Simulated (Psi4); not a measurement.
**CBrClF2 (SMILES FC(F)(Cl)Br): PBE0/cc-pVDZ**

Aim: the energy change on altering one bond length of CBrClF2 at PBE0/cc-pVDZ, from 2 runs. 

Program for the calculation: Psi4 1.11.

3 further runs of the same task are left out: 2 that didn't finish, 1 set aside as unsound or not needed.

### Step 1. The system as given

CBrClF2 has 5 atoms, charge 0, and is taken as a singlet. SMILES: `FC(F)(Cl)Br`. The shape is that of a PBE0-D4/def2-TZVP optimisation.

Bond lengths: F1–C2 1.325 Å, C2–F3 1.325 Å, C2–Cl4 1.755 Å, C2–Br5 1.936 Å. Angles: F1–C2–F3 108.1°, F1–C2–Cl4 109.5°, F1–C2–Br5 109.1°, F3–C2–Cl4 109.5°, F3–C2–Br5 109.1°, Cl4–C2–Br5 111.6°.

### Step 2. Energy and forces at PBE0/cc-pVDZ

The input, calc.dat:

```
memory 1.6 GB

molecule mol {
  F
  C 1 R2
  F 2 R3 1 A3
  Cl 2 R4 1 A4 3 D4
  Br 2 R5 1 A5 3 D5

  R2 = 1.325324
  R3 = 1.325358
  A3 = 108.06715
  R4 = 1.754858
  A4 = 109.50838
  D4 = 119.21857
  R5 = 1.936184
  A5 = 109.06026
  D5 = -118.43109
  symmetry c1
  no_reorient
  no_com
}

set puream true
set e_convergence 1e-09
set d_convergence 1e-08
set scf_type pk
set dft_radial_points 99
set dft_spherical_points 590

E, wfn = gradient("pbe0/cc-pVDZ", return_wfn=True)
oeprop(wfn, "MAYER_INDICES", "LOWDIN_CHARGES", "DIPOLE")
print_variables()
```

The run is started by

```
$ psi4 -n 1 calc.dat calc.out
```

calc.out, cut to the lines that bear on the results:

```text
[...]
  Running in c1 symmetry.
[...]
  Nuclear repulsion =  442.820396195940134
[...]
  Multiplicity = 1
[...]
  Nalpha       = 38
  Nbeta        = 38
[...]
    Number of basis functions: 87
[...]
   @RKS iter   1: -3271.27050476377644   -1.24927e+00   7.99613e-03 DIIS/ADIIS
[...]
   @RKS iter  11: -3271.44292407174225   -1.36424e-12   6.08103e-09 DIIS
[...]
    Orbital Energies [Eh]
    ---------------------
    Doubly Occupied:
       1A   -483.311483     2A   -101.748572     3A    -62.715464
       4A    -56.489988     5A    -56.486361     6A    -56.486335
       7A    -24.846832     8A    -24.846814     9A    -10.514078
      10A     -9.566959    11A     -8.821472    12A     -7.301965
      13A     -7.291410    14A     -7.291392    15A     -6.633768
      16A     -6.619818    17A     -6.619759    18A     -2.715115
      19A     -2.711068    20A     -2.711028    21A     -2.699691
      22A     -2.699690    23A     -1.362556    24A     -1.293623
      25A     -0.929545    26A     -0.843382    27A     -0.713572
      28A     -0.628558    29A     -0.592444    30A     -0.584673
      31A     -0.493959    32A     -0.474911    33A     -0.466918
      34A     -0.402609    35A     -0.372356    36A     -0.366298
[...]
  @RKS Final Energy: -3271.44292407174225
   => Energetics <=
    Nuclear Repulsion Energy =            442.8203961959401340
    One-Electron Energy =               -5428.8989973576008197
    Two-Electron Energy =                1824.2960989374164456
    DFT Exchange-Correlation Energy =    -109.6604218474972186
    Empirical Dispersion Energy =           0.0000000000000000
    VV10 Nonlocal Energy =                  0.0000000000000000
    Total Energy =                      -3271.4429240717417997
[...]
  -Total Gradient:
     Atom            X                  Y                   Z
    ------   -----------------  -----------------  -----------------
       1        0.000089084754    -0.000516656965     0.003222789981
       2        0.002172319991     0.001143707063     0.000800487293
       3        0.000093928940     0.002889278684    -0.001480186919
       4       -0.004586227218    -0.002464053295    -0.001781592853
       5        0.002223650450    -0.001037274920    -0.000750643378
[...]
 Multipole Moments:
 ------------------------------------------------------------------------------------
     Multipole            Electronic (a.u.)      Nuclear  (a.u.)        Total (a.u.)
 ------------------------------------------------------------------------------------
 L = 1.  Multiply by 2.5417464519 to convert [e a0] to [Debye]
 Dipole X            :         -7.0123985            6.9965096           -0.0158889
 Dipole Y            :          1.9782320           -1.8868459            0.0913861
 Dipole Z            :          1.4353746           -1.3691418            0.0662328
 Magnitude           :                                                    0.1139766
[...]
```

Run time: 2.2 min. Hardware: 1 thread of AMD EPYC 7R43 (Zen 3), shared host; peak memory 1.1 GiB.

### Step 3. The distorted shape, same level

The input, input.inp:

```
memory 1600 mb

molecule {
  0 1
  F     -1.436393     0.058368     1.036888
  C     -0.019800    -0.087100     0.067100
  F      0.823600    -0.897500     0.690400
  Cl    -0.444800    -0.770600    -1.492300
  Br     0.800400     1.656800    -0.119700
  symmetry c1
  no_reorient
  no_com
}

set {
  basis                cc-pVDZ
  puream               true
  e_convergence        1e-09
  d_convergence        1e-08
  scf_type             pk
  dft_radial_points    99
  dft_spherical_points 590
}

e_tot, wfn = gradient('pbe0', return_wfn=True)
```

The run is started by

```
$ psi4 input.inp input.out -n 1
```

input.out, cut to the lines that bear on the results:

```text
[...]
  Running in c1 symmetry.
[...]
  Nuclear repulsion =  425.321505165010137
[...]
  Multiplicity = 1
[...]
  Nalpha       = 38
  Nbeta        = 38
[...]
    Number of basis functions: 87
[...]
   @RKS iter   1: -3271.18519661304481   -1.54994e+00   8.55190e-03 DIIS/ADIIS
[...]
   @RKS iter  13: -3271.38763167325305   -9.54969e-12   3.47741e-09 DIIS
[...]
  @RKS Final Energy: -3271.38763167325305
   => Energetics <=
    Nuclear Repulsion Energy =            425.3215051650101373
    One-Electron Energy =               -5393.8396807073440868
    Two-Electron Energy =                1806.6762826512183437
    DFT Exchange-Correlation Energy =    -109.5457387821378745
    Empirical Dispersion Energy =           0.0000000000000000
    VV10 Nonlocal Energy =                  0.0000000000000000
    Total Energy =                      -3271.3876316732530540
[...]
 Multipole Moments:
 ------------------------------------------------------------------------------------
     Multipole            Electronic (a.u.)      Nuclear  (a.u.)        Total (a.u.)
 ------------------------------------------------------------------------------------
 L = 1.  Multiply by 2.5417464519 to convert [e a0] to [Debye]
 Dipole X            :        -27.3974689           28.0028367            0.6053678
 Dipole Y            :        -69.4664283           69.5665105            0.1000822
 Dipole Z            :         25.1573920          -25.7199436           -0.5625516
 Magnitude           :                                                    0.8324367
[...]
  -Total Gradient:
     Atom            X                  Y                   Z
    ------   -----------------  -----------------  -----------------
       1       -0.083652806049     0.009927268554     0.056266266409
       2        0.041667127447    -0.003802285072    -0.032394830007
       3        0.022804741492    -0.010531543885    -0.001500533018
       4        0.006953916048    -0.004206296505    -0.015507329650
       5        0.012216743991     0.008609861507    -0.006867185652
[...]
```

It took 1.8 min on 1 thread of AMD EPYC 7R43 (Zen 3), shared host; peak memory 1.1 GiB.

### Step 4. Results

At PBE0/cc-pVDZ:

| quantity | value |
| --- | --- |
| first shape: total energy | -3271.44292 Eh |
| first shape: dipole moment | 0.29 D |
| first shape: HOMO energy | -8.75 eV |
| first shape: LUMO energy | -1.12 eV |
| first shape: HOMO–LUMO gap | 7.63 eV |
| first shape: largest force on an atom | 0.283 eV/Å |
| distorted shape: total energy | -3271.38763 Eh |
| distorted shape: dipole moment | 2.12 D |
| distorted shape: HOMO energy | -9.11 eV |
| distorted shape: LUMO energy | -2.30 eV |
| distorted shape: HOMO–LUMO gap | 6.81 eV |
| distorted shape: largest force on an atom | 5.209 eV/Å |
| energy change with the F1–C2 bond stretched from 1.325 to 1.723 Å | 1.505 eV |

With the F1–C2 bond stretched from 1.325 to 1.723 Å the energy rises by 1.50 eV (35 kcal/mol). The first shape isn't relaxed at this level, so the change isn't measured from a minimum. The largest force (first shape) is 0.28 eV/Å: the shape isn't a stationary point for this species at this level.
